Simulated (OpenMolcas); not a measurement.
# Yb³⁺ among point charges: CASSCF levels and susceptibility

How does a field of 3 point charges split the states of Yb³⁺, and what χT follows?

Method: state-averaged CASSCF, spin-orbit coupling by RASSI with atomic mean-field integrals. Code: OpenMolcas 26.06.

## 1. What is computed

| Quantity | Value |
| --- | --- |
| Species | Yb³⁺ (ytterbium, Z = 70, 67 electrons) |
| Basis | ANO-RCC-VDZP [7s6p4d2f1g], 68 functions |
| Scalar Hamiltonian | DKH2, point nucleus |
| Inactive shells | 1s 2s 2p 3s 3p 3d 4s 4p 4d 5s 5p |
| Active space | 13 electrons in 7 orbitals (4f) |
| Some configurations of this space | 4f13 |
| Orbitals | optimised for the highest spin of each parity, averaged over all roots |

The outer shells:

4f13
```
4f [↑↓][↑↓][↑↓][↑↓][↑↓][↑↓][↑ ]
```

The ion sits among 3 point charges of -2 e arranged as a planar triangle (D3h), 2.58 Å from the ion.

The work runs as a chain of OpenMolcas steps in one folder; each step below is one input file. Labels, J, g values, rates, χT and fits are worked out afterwards by a script from the matrices that RASSI stores.

## 2. Basis and integrals

Contents of a.inp:

```
&GATEWAY
Coord
1

Yb 0.0 0.0 0.0
Basis=ANO-RCC-VDZP
Group=NoSym
NoMove
AngMom=0.0 0.0 0.0
AMFI
XField
3 Angstrom 0
2.580000 0.000000 0.000000 -2.000000
-1.290000 2.234346 0.000000 -2.000000
-1.290000 -2.234346 0.000000 -2.000000
&SEWARD
```

Run with:

```
$ OMP_NUM_THREADS=1 MOLCAS_MEM=2252 MOLCAS_PROJECT=a pymolcas a.inp > a.log
```

What it wrote:

```text
Basis set label: YB.ANO-RCC...7S6P4D2F1G.

      Electronic valence basis set:
      ------------------
      Associated Effective Charge  70.000000 au
      Associated Actual Charge     70.000000 au
      Nuclear Model: Point charge

      Shell  nPrim  nBasis  Cartesian Spherical Contaminant
         s      25       7        X
         p      22       6        X
         d      15       4                 X
         f      11       2                 X
         g       4       1                 X
                  Relativistic Douglas-Kroll-Hess integrals:
                    - DKH order of Hamiltonian: 2
                    - DKH order of Properties : 0
                  Atomic mean-field integrals
```

## 3. Reference wave functions, doublets, 7 roots

Contents of a.inp:

```
&RASSCF
FileOrb=start.orb
Symmetry=1
Spin=2
nActEl=13 0 0
Inactive=27
Ras2=7
CIRoot=7 7 1
SDav=7
CIMx=300
Iter=120 100
PrWF=0.3
OrbListing=Nothing
MaxOrb=0
>>> COPY $Project.JobIph JOB001
```

start.orb holds the contracted functions of the basis, ordered by shell, or the orbitals of the step before.

What it wrote, cut to the lines that bear on the results:

```text
[...]
      Number of active orbitals                  7
[...]
      Spin quantum number                      0.5
[...]
      Active orbitals                            7
[...]
      Number of CSFs                             7
      Number of root(s) required                 7
[...]
      Convergence after 27 iterations
[...]
      Natural orbitals and occupation numbers for root  1
      sym 1:   2.000000   2.000000   2.000000   2.000000   2.000000   2.000000   1.000000
      Natural orbitals and occupation numbers for root  2
      sym 1:   1.000000   2.000000   2.000000   2.000000   2.000000   2.000000   2.000000
      Natural orbitals and occupation numbers for root  3
      sym 1:   2.000000   2.000000   2.000000   2.000000   2.000000   1.000000   2.000000
::    RASSCF root number  1 Total energy: -14048.73006176
::    RASSCF root number  2 Total energy: -14048.72994509
::    RASSCF root number  3 Total energy: -14048.72498119
::    RASSCF root number  4 Total energy: -14048.72498119
::    RASSCF root number  5 Total energy: -14048.72252358
::    RASSCF root number  6 Total energy: -14048.72252358
::    RASSCF root number  7 Total energy: -14048.72170303
```

## 4. State interaction with spin-orbit coupling

Contents of a.inp:

```
&RASSI
NrOfJobIphs=1 7
1 2 3 4 5 6 7
IphNames
JOB001
EJob
SpinOrbit
DIPRint=1.0
SOCoupling=1000.0
Subsets=2
Property=9
'ANGMOM' 1 'ANGMOM' 2 'ANGMOM' 3 'MLTPL  1' 1 'MLTPL  1' 2 'MLTPL  1' 3
'AMFI' 1 'AMFI' 2 'AMFI' 3
SOProperty=3
'ANGMOM' 1 'ANGMOM' 2 'ANGMOM' 3
```

What it wrote, cut to the lines that bear on the results:

```text
SPIN-FREE ENERGIES:
  (Shifted by EMIN (a.u.) =     -14048.7300617579)
 SF State       Relative EMIN(au)   Rel lowest level(eV)    D:o, cm**(-1)      L_eff
     1             0.0000000000        0.0000000000              0.0000         3.0
     2             0.0001166647        0.0031746073             25.6049         3.0
     3             0.0050805666        0.1382492613           1115.0555         3.0
     4             0.0050805666        0.1382492613           1115.0555         3.0
     5             0.0075381772        0.2051242506           1654.4387         3.0
     6             0.0075381772        0.2051242506           1654.4387         3.0
     7             0.0083587243        0.2274524745           1834.5279         3.0
     Dipole printing threshold changed to   1.00000000E+00
[...]
Eigenvalues of complex Hamiltonian:
   -----------------------------------
  (Shifted by EMIN (a.u.) =     -14048.7300617579)
 SO State       Relative EMIN(au)   Rel lowest level(eV)    D:o, cm**(-1)     J-value
     1            -0.0206054292        0.0000000000              0.0000         1.4
     2            -0.0206054292        0.0000000000              0.0000         1.4
     3            -0.0162821681        0.1176419288            948.8461         2.6
     4            -0.0162821681        0.1176419288            948.8461         2.6
     5            -0.0137258704        0.1872023316           1509.8886         3.2
     6            -0.0137258704        0.1872023316           1509.8886         3.2
     7            -0.0125131945        0.2202009249           1776.0402         3.5
     8            -0.0125131945        0.2202009249           1776.0402         3.5
     9             0.0283769393        1.3328781502          10750.3873         1.2
    10             0.0283769393        1.3328781502          10750.3873         1.2
    11             0.0332055231        1.4642706084          11810.1389         2.1
[...]
```

These steps: 5.2 s of run time, 1 thread of Arm Neoverse V1, shared host.

States without spin-orbit coupling:

```csv
state,degeneracy,E (cm-1),free-ion L (%)
2A1,1,0,F (100)
2A2,1,26,F (100)
2E,2,1115,F (100)
2E,2,1654,F (100)
2A2,1,1835,F (100)
```

With spin-orbit coupling:

| E (cm-1) | Degeneracy | Label | 2S+1 | J | abs mJ (%) | g |
| --- | --- | --- | --- | --- | --- | --- |
| 0.0 | 2 | E1/2 | 2 | 3.50 | 7/2 (100) | 0.04 0.04 8.00 |
| 948.8 | 2 | E1/2 | 2 | 3.50 | 5/2 (100) | 0.04 0.04 5.66 |
| 1510 | 2 | E3/2 | 2 | 3.50 | 3/2 (100) | 0.00 0.00 3.39 |
| 1776 | 2 | E1/2 | 2 | 3.50 | 1/2 (100) | 1.13 4.56 4.56 |
| 10750 | 2 | E1/2 | 2 | 2.50 | 5/2 (100) | 0.00 0.00 4.34 |
| 11810 | 2 | E3/2 | 2 | 2.50 | 3/2 (100) | 0.00 0.00 2.61 |
| 12260 | 2 | E1/2 | 2 | 2.50 | 1/2 (100) | 0.87 2.56 2.56 |

Labels of spin-orbit levels are those of the rotation subgroup (D3 for D3h). Principal g values are given for doublets only; a zero marks a field direction without first-order Zeeman splitting.

Powder χT (cm³ K/mol): 2.00 at 2 K, 2.01 at 5 K, 2.01 at 10 K, 2.02 at 20 K, 2.04 at 50 K, 2.09 at 100 K, 2.13 at 150 K, 2.17 at 200 K, 2.21 at 250 K, 2.25 at 300 K.

Stevens parameters of the J = 7/2 multiplet, 1776 cm⁻¹ wide (cm⁻¹): B20 = -4.945e+01, B40 = -4.760e-02, B60 = -2.119e-04, B66 = 5.710e-03.

Orbitals of the lowest block (energies include the constant potential of the surroundings):

| shell | space | energy (hartree) | mean occupation | ⟨r²⟩ (bohr²) |
| --- | --- | --- | --- | --- |
| 1s | inactive | -2261.7108 | 2.000 | 0.000497 |
| 2s | inactive | -388.3412 | 2.000 | 0.00812 |
| 2p | inactive | -343.2513 | 6.000 | 0.00664 |
| 3s | inactive | -89.7221 | 2.000 | 0.0534 |
| 3p | inactive | -75.7806 | 6.000 | 0.0538 |
| 3d | inactive | -58.2480 | 10.000 | 0.0451 |
| 4s | inactive | -18.8024 | 2.000 | 0.270 |
| 4p | inactive | -14.1079 | 6.000 | 0.305 |
| 4d | inactive | -7.6997 | 10.000 | 0.365 |
| 4f | RAS2 |  | 13.000 | 0.688 |
| 5s | inactive | -2.4065 | 2.000 | 1.68 |
| 5p | inactive | -1.1679 | 6.000 | 2.30 |

## 5. Results

| quantity | value |
| --- | --- |
| method | CASSCF |
| spin-free ground state | 2A1, 1-fold in its orbital part |
| first state of the same spin within the active space | 2A2 at 25.6 cm⁻¹ |
| lowest level | 2-fold E1/2, g = 0.04, 0.04, 8.00 |
| next level | 948.8 cm⁻¹ |
| χT at 300 K | 2.25 cm³ K/mol |
| effective moment at 300 K | 4.24 μB |

In words: The spin-free ground state (2A1) comes to 100 % from free-ion F terms and keeps the highest spin of the shell. This is an electrostatic model: the charges have no orbitals.
